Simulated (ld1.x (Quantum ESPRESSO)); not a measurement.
# A PAW potential for hafnium, from input to tests, part 2 of 2

Do these settings give a usable potential? It is generated, then checked for transferability, scattering, ghosts and hardness.

ld1.x (Quantum ESPRESSO) 7.5; PBE, scalar-relativistic. Earlier steps stand in the parts before.

## (3) Configuration tests

File Hf.test.in:

```
 &input
   title='Hf', zed=72., rel=1, dft='PBE', iswitch=2,
   config='[Xe] 4f14 5d2 6s1 6p1'
 /
 &test
   file_pseudo='Hf.UPF', nconf=8,
   configts(1)='5s2 5p6 5d2 6s1 6p1',
   configts(2)='5s2 5p6 5d2 6s2 6p0',
   configts(3)='5s2 5p6 5d2 6s1 6p0',
   configts(4)='5s2 5p6 5d2 6s0 6p0',
   configts(5)='5s2 5p6 5d2 6s0 6p1',
   configts(6)='5s2 5p6 5d2.5 6s1.5 6p0',
   configts(7)='5s2 5p6 5d1 6s2 6p1',
   configts(8)='5s2 5p6 5d3 6s1 6p0'
 /
```

The run is started by

```
ld1.x < Hf.test.in > Hf.test.out
```

Hf.test.out, the pseudopotential blocks:

```text
     ---------------------- Testing the pseudopotential ----------------------

     Hf
     scalar relativistic calculation

     atomic number is 72.00   valence charge is 12.00
     dft =SLA  PW   PBX  PBC   lsd =0 sic =0 latt =0  beta=0.20 tr2=1.0E-14
     mesh =1271 r(mesh) =  99.31870 xmin = -7.00 dx = 0.01250

     n l     nl             e AE (Ry)        e PS (Ry)    De AE-PS (Ry)
     1 0     5S   1( 2.00)       -5.03374       -5.03366       -0.00008
     2 1     5P   1( 6.00)       -2.72246       -2.72246        0.00000
     3 2     5D   1( 2.00)       -0.28503       -0.28494       -0.00009
     2 0     6S   1( 1.00)       -0.44109       -0.44086       -0.00023
     3 1     6P   1( 1.00)       -0.15157       -0.15154       -0.00003

     eps = 3.4E-16  iter =  9

     Etot =  -30156.161789 Ry,  -15078.080895 Ha, -410295.483069 eV
     Etotps =  -695.387202 Ry,    -347.693601 Ha,   -9461.224872 eV

     Ekin =     199.243037 Ry,      99.621519 Ha,    2710.839622 eV
     Encl =    -353.413312 Ry,    -176.706656 Ha,   -4808.433074 eV
     Ehrt =      73.837126 Ry,      36.918563 Ha,    1004.605278 eV
     Ecxc =    -615.054053 Ry,    -307.527026 Ha,   -8368.236698 eV

     ---------------------- End of pseudopotential test ----------------------

     ---------------------- Testing the pseudopotential ----------------------

     Hf
     scalar relativistic calculation

     atomic number is 72.00   valence charge is 12.00
     dft =SLA  PW   PBX  PBC   lsd =0 sic =0 latt =0  beta=0.20 tr2=1.0E-14
     mesh =1271 r(mesh) =  99.31870 xmin = -7.00 dx = 0.01250

     n l     nl             e AE (Ry)        e PS (Ry)    De AE-PS (Ry)
     1 0     5S   1( 2.00)       -4.92555       -4.92381       -0.00175
     2 1     5P   1( 6.00)       -2.61460       -2.61343       -0.00117
     3 2     5D   1( 2.00)       -0.19761       -0.19736       -0.00026
     2 0     6S   1( 2.00)       -0.37544       -0.37540       -0.00004
     3 1     6P   1( 0.00)       -0.10262       -0.10255       -0.00007

     eps = 5.5E-15  iter = 10

     Etot =  -30156.442974 Ry,  -15078.221487 Ha, -410299.308784 eV
     Etotps =  -695.668351 Ry,    -347.834175 Ha,   -9465.050099 eV
     dEtot_ae =      -0.281185 Ry
     dEtot_ps =      -0.281149 Ry,   Delta E=      -0.000036 Ry

     Ekin =     199.856662 Ry,      99.928331 Ha,    2719.188418 eV
     Encl =    -355.399539 Ry,    -177.699769 Ha,   -4835.457059 eV
     Ehrt =      75.037936 Ry,      37.518968 Ha,    1020.943133 eV
     Ecxc =    -615.163411 Ry,    -307.581706 Ha,   -8369.724591 eV

     ---------------------- End of pseudopotential test ----------------------

     ---------------------- Testing the pseudopotential ----------------------

     Hf
     scalar relativistic calculation

     atomic number is 72.00   valence charge is 12.00
     dft =SLA  PW   PBX  PBC   lsd =0 sic =0 latt =0  beta=0.20 tr2=1.0E-14
     mesh =1271 r(mesh) =  99.31870 xmin = -7.00 dx = 0.01250

     n l     nl             e AE (Ry)        e PS (Ry)    De AE-PS (Ry)
     1 0     5S   1( 2.00)       -5.43473       -5.43370       -0.00103
     2 1     5P   1( 6.00)       -3.12470       -3.12396       -0.00075
     3 2     5D   1( 2.00)       -0.67663       -0.67615       -0.00049
     2 0     6S   1( 1.00)       -0.80664       -0.80602       -0.00062
     3 1     6P   1( 0.00)       -0.46737       -0.46688       -0.00049

     eps = 4.0E-15  iter = 10

     Etot =  -30155.856735 Ry,  -15077.928367 Ha, -410291.332596 eV
     Etotps =  -695.082221 Ry,    -347.541110 Ha,   -9457.075390 eV
     dEtot_ae =       0.305054 Ry
     dEtot_ps =       0.304981 Ry,   Delta E=       0.000073 Ry

     Ekin =     198.995401 Ry,      99.497701 Ha,    2707.470361 eV
     Encl =    -348.506701 Ry,    -174.253351 Ha,   -4741.675231 eV
     Ehrt =      69.257763 Ry,      34.628881 Ha,     942.299869 eV
     Ecxc =    -614.828683 Ry,    -307.414342 Ha,   -8365.170390 eV

     ---------------------- End of pseudopotential test ----------------------

     ---------------------- Testing the pseudopotential ----------------------

     Hf
     scalar relativistic calculation

     atomic number is 72.00   valence charge is 12.00
     dft =SLA  PW   PBX  PBC   lsd =0 sic =0 latt =0  beta=0.20 tr2=1.0E-14
     mesh =1271 r(mesh) =  99.31870 xmin = -7.00 dx = 0.01250

     n l     nl             e AE (Ry)        e PS (Ry)    De AE-PS (Ry)
     1 0     5S   1( 2.00)       -6.03295       -6.03578        0.00283
     2 1     5P   1( 6.00)       -3.72086       -3.72281        0.00195
     3 2     5D   1( 2.00)       -1.22774       -1.22774       -0.00000
     2 0     6S   1( 0.00)       -1.28626       -1.28497       -0.00130
     3 1     6P   1( 0.00)       -0.88327       -0.88188       -0.00139

     eps = 5.1E-15  iter = 12

     Etot =  -30154.814543 Ry,  -15077.407272 Ha, -410277.152854 eV
     Etotps =  -694.040827 Ry,    -347.020413 Ha,   -9442.906504 eV
     dEtot_ae =       1.347246 Ry
     dEtot_ps =       1.346375 Ry,   Delta E=       0.000871 Ry

     Ekin =     197.343639 Ry,      98.671819 Ha,    2684.996986 eV
     Encl =    -339.960836 Ry,    -169.980418 Ha,   -4625.402805 eV
     Ehrt =      63.023845 Ry,      31.511922 Ha,     857.483092 eV
     Ecxc =    -614.447474 Ry,    -307.223737 Ha,   -8359.983777 eV

     ---------------------- End of pseudopotential test ----------------------

     ---------------------- Testing the pseudopotential ----------------------

     Hf
     scalar relativistic calculation

     atomic number is 72.00   valence charge is 12.00
     dft =SLA  PW   PBX  PBC   lsd =0 sic =0 latt =0  beta=0.20 tr2=1.0E-14
     mesh =1271 r(mesh) =  99.31870 xmin = -7.00 dx = 0.01250

     n l     nl             e AE (Ry)        e PS (Ry)    De AE-PS (Ry)
     1 0     5S   1( 2.00)       -5.54136       -5.54334        0.00198
     2 1     5P   1( 6.00)       -3.22982       -3.23111        0.00129
     3 2     5D   1( 2.00)       -0.76073       -0.76067       -0.00005
     2 0     6S   1( 0.00)       -0.86782       -0.86716       -0.00066
     3 1     6P   1( 1.00)       -0.51939       -0.51909       -0.00030

     eps = 1.8E-15  iter =  9

     Etot =  -30155.512868 Ry,  -15077.756434 Ha, -410286.654047 eV
     Etotps =  -694.738606 Ry,    -347.369303 Ha,   -9452.400274 eV
     dEtot_ae =       0.648921 Ry
     dEtot_ps =       0.648596 Ry,   Delta E=       0.000325 Ry

     Ekin =     198.117189 Ry,      99.058594 Ha,    2695.521676 eV
     Encl =    -346.286861 Ry,    -173.143431 Ha,   -4711.472764 eV
     Ehrt =      68.143477 Ry,      34.071738 Ha,     927.139230 eV
     Ecxc =    -614.712410 Ry,    -307.356205 Ha,   -8363.588416 eV

     ---------------------- End of pseudopotential test ----------------------

     ---------------------- Testing the pseudopotential ----------------------

     Hf
     scalar relativistic calculation

     atomic number is 72.00   valence charge is 12.00
     dft =SLA  PW   PBX  PBC   lsd =0 sic =0 latt =0  beta=0.20 tr2=1.0E-14
     mesh =1271 r(mesh) =  99.31870 xmin = -7.00 dx = 0.01250

     n l     nl             e AE (Ry)        e PS (Ry)    De AE-PS (Ry)
     1 0     5S   1( 2.00)       -4.87017       -4.86733       -0.00284
     2 1     5P   1( 6.00)       -2.56361       -2.56165       -0.00196
     3 2     5D   1( 2.50)       -0.16888       -0.16847       -0.00040
     2 0     6S   1( 1.50)       -0.36016       -0.36012       -0.00004
     3 1     6P   1( 0.00)       -0.09728       -0.09734        0.00007

     eps = 4.0E-15  iter = 11

     Etot =  -30156.350724 Ry,  -15078.175362 Ha, -410298.053655 eV
     Etotps =  -695.575815 Ry,    -347.787907 Ha,   -9463.791082 eV
     dEtot_ae =      -0.188935 Ry
     dEtot_ps =      -0.188613 Ry,   Delta E=      -0.000322 Ry

     Ekin =     199.553988 Ry,      99.776994 Ha,    2715.070318 eV
     Encl =    -355.476864 Ry,    -177.738432 Ha,   -4836.509130 eV
     Ehrt =      75.576000 Ry,      37.788000 Ha,    1028.263857 eV
     Ecxc =    -615.228938 Ry,    -307.614469 Ha,   -8370.616128 eV

     ---------------------- End of pseudopotential test ----------------------

     ---------------------- Testing the pseudopotential ----------------------

     Hf
     scalar relativistic calculation

     atomic number is 72.00   valence charge is 12.00
     dft =SLA  PW   PBX  PBC   lsd =0 sic =0 latt =0  beta=0.20 tr2=1.0E-14
     mesh =1271 r(mesh) =  99.31870 xmin = -7.00 dx = 0.01250

     n l     nl             e AE (Ry)        e PS (Ry)    De AE-PS (Ry)
     1 0     5S   1( 2.00)       -5.17840       -5.18263        0.00423
     2 1     5P   1( 6.00)       -2.85514       -2.85844        0.00331
     3 2     5D   1( 1.00)       -0.36520       -0.36636        0.00116
     2 0     6S   1( 2.00)       -0.48190       -0.48205        0.00015
     3 1     6P   1( 1.00)       -0.16809       -0.16796       -0.00012

     eps = 9.6E-15  iter = 13

     Etot =  -30156.298772 Ry,  -15078.149386 Ha, -410297.346824 eV
     Etotps =  -695.523869 Ry,    -347.761935 Ha,   -9463.084326 eV
     dEtot_ae =      -0.136983 Ry
     dEtot_ps =      -0.136667 Ry,   Delta E=      -0.000316 Ry

     Ekin =     199.763054 Ry,      99.881527 Ha,    2717.914811 eV
     Encl =    -352.878016 Ry,    -176.439008 Ha,   -4801.149989 eV
     Ehrt =      72.466521 Ry,      36.233261 Ha,     985.957251 eV
     Ecxc =    -614.875429 Ry,    -307.437715 Ha,   -8365.806398 eV

     ---------------------- End of pseudopotential test ----------------------

     ---------------------- Testing the pseudopotential ----------------------

     Hf
     scalar relativistic calculation

     atomic number is 72.00   valence charge is 12.00
     dft =SLA  PW   PBX  PBC   lsd =0 sic =0 latt =0  beta=0.20 tr2=1.0E-14
     mesh =1271 r(mesh) =  99.31870 xmin = -7.00 dx = 0.01250

     n l     nl             e AE (Ry)        e PS (Ry)    De AE-PS (Ry)
     1 0     5S   1( 2.00)       -4.82357       -4.82001       -0.00356
     2 1     5P   1( 6.00)       -2.52082       -2.51837       -0.00245
     3 2     5D   1( 3.00)       -0.14602       -0.14561       -0.00041
     2 0     6S   1( 1.00)       -0.34816       -0.34816        0.00000
     3 1     6P   1( 0.00)       -0.09394       -0.09415        0.00021

     eps = 4.6E-15  iter = 13

     Etot =  -30156.252406 Ry,  -15078.126203 Ha, -410296.715970 eV
     Etotps =  -695.477172 Ry,    -347.738586 Ha,   -9462.448982 eV
     dEtot_ae =      -0.090617 Ry
     dEtot_ps =      -0.089970 Ry,   Delta E=      -0.000646 Ry

     Ekin =     199.246197 Ry,      99.623098 Ha,    2710.882606 eV
     Encl =    -355.466902 Ry,    -177.733451 Ha,   -4836.373589 eV
     Ehrt =      76.028225 Ry,      38.014113 Ha,    1034.416700 eV
     Ecxc =    -615.284692 Ry,    -307.642346 Ha,   -8371.374699 eV

     ---------------------- End of pseudopotential test ----------------------
```

Energies count from the reference configuration 5s2 5p6 5d2 6s1 6p1; the error is all-electron less pseudo.

| valence configuration | charge | ΔE all-electron (eV) | error AE − PS (meV) |
| --- | --- | --- | --- |
| 5s2 5p6 5d2 6s2 6p0 | 0 | -3.826 | -0.5 |
| 5s2 5p6 5d2 6s1 6p0 | +1 | 4.150 | +1.0 |
| 5s2 5p6 5d2 6s0 6p0 | +2 | 18.330 | +12 |
| 5s2 5p6 5d2 6s0 6p1 | +1 | 8.829 | +4.4 |
| 5s2 5p6 5d2.5 6s1.5 6p0 | 0 | -2.571 | -4.4 |
| 5s2 5p6 5d1 6s2 6p1 | 0 | -1.864 | -4.3 |
| 5s2 5p6 5d3 6s1 6p0 | 0 | -1.233 | -8.8 |

## (4) Does it scatter like the atom?

Taken from the files of the generation run. The phase is arctan(r·u′/u) with u = r·R, unwrapped, with energies in Ry. A pole is an energy at which the radial function vanishes at the test radius. The pseudo phase is shifted by a multiple of π to meet the all-electron one at the reference energy. Levels narrower than the energy grid can be missing from the poles. Left out: p, where the overlap operator is not positive , so their phases aren't trusted. The last column is the largest difference on the grid between −1 and +1 Ry.

| channel | radius (bohr) | reference (Ry) | poles AE | poles PS | window around the reference with phases within 0.05 rad (Ry) | largest difference near zero (rad) |
| --- | --- | --- | --- | --- | --- | --- |
| s | 2.44 | -0.44 | -4.96, 3.67 | -4.96, 3.72 | the whole range | 0.005 |
| d | 2.44 | -0.29 | 0.83 | 0.83 | below 3.6 | 0.002 |

Phases (rad) along the scan:

```tsv
E (Ry)	s AE	s PS	d AE	d PS
-7.00	1.389	1.389	1.411	1.411
-6.48	1.375	1.375	1.405	1.404
-5.96	1.353	1.353	1.397	1.397
-5.44	1.286	1.286	1.388	1.387
-4.92	-1.610	-1.610	1.377	1.377
-4.40	-1.746	-1.746	1.364	1.364
-3.88	-1.782	-1.782	1.348	1.348
-3.36	-1.812	-1.812	1.328	1.328
-2.84	-1.846	-1.846	1.300	1.300
-2.32	-1.890	-1.890	1.260	1.260
-1.80	-1.954	-1.954	1.194	1.194
-1.28	-2.057	-2.056	1.060	1.060
-0.76	-2.253	-2.252	0.638	0.640
-0.24	-2.706	-2.703	-0.790	-0.789
0.28	-3.569	-3.564	-1.389	-1.389
0.80	-4.158	-4.155	-1.564	-1.564
1.32	-4.407	-4.404	-1.658	-1.658
1.84	-4.531	-4.529	-1.732	-1.732
2.36	-4.605	-4.603	-1.810	-1.811
2.88	-4.656	-4.654	-1.917	-1.923
3.40	-4.695	-4.692	-2.107	-2.133
3.92	-4.727	-4.724	-2.558	-2.694
4.44	-4.756	-4.751	-3.520	-3.769
4.96	-4.783	-4.778	-4.144	-4.281
```

## (5) Cutoff and ghost test in a Bessel basis

This step uses the generator's waves and projectors in a separate script. Basis: spherical Bessel functions vanishing at 20 bohr, q² up to the cutoff; potential fixed at the reference.

No cutoffs are read. The overlap operator is not positive in p (lowest eigenvalue -0.244), so the test is not defined there. The ghost test is not conclusive.

## (6) Summary of results

The summary covers parts 1 to 2.

```
                                                quantity                             value
                                                 cutoffs                    not determined
                                            bound ghosts                    not determined
                            largest test error (AE − PS)  +12 meV, for 5s2 5p6 5d2 6s0 6p0
largest phase difference near zero energy, channels read                         0.005 rad
         lowest eigenvalue of the overlap (Bessel basis)                        -0.244 (p)
```

**Reading.** The overlap operator is not positive definite in p, so a plane-wave run would break down once the basis is large enough. By total energies transferability is good: the largest error is 12 meV on 18.3 eV, for 5s2 5p6 5d2 6s0 6p0. No cutoffs are read. Ghosts could not be judged. Near zero energy the phases of the channels with partial waves that could be evaluated agree within 0.005 rad. These are tests on the free atom; a crystal test is still owed.

The calculation behind this took 3.2 s of wall time on one thread of Intel Xeon Platinum 8488C. The machine was shared, so the time is rough.
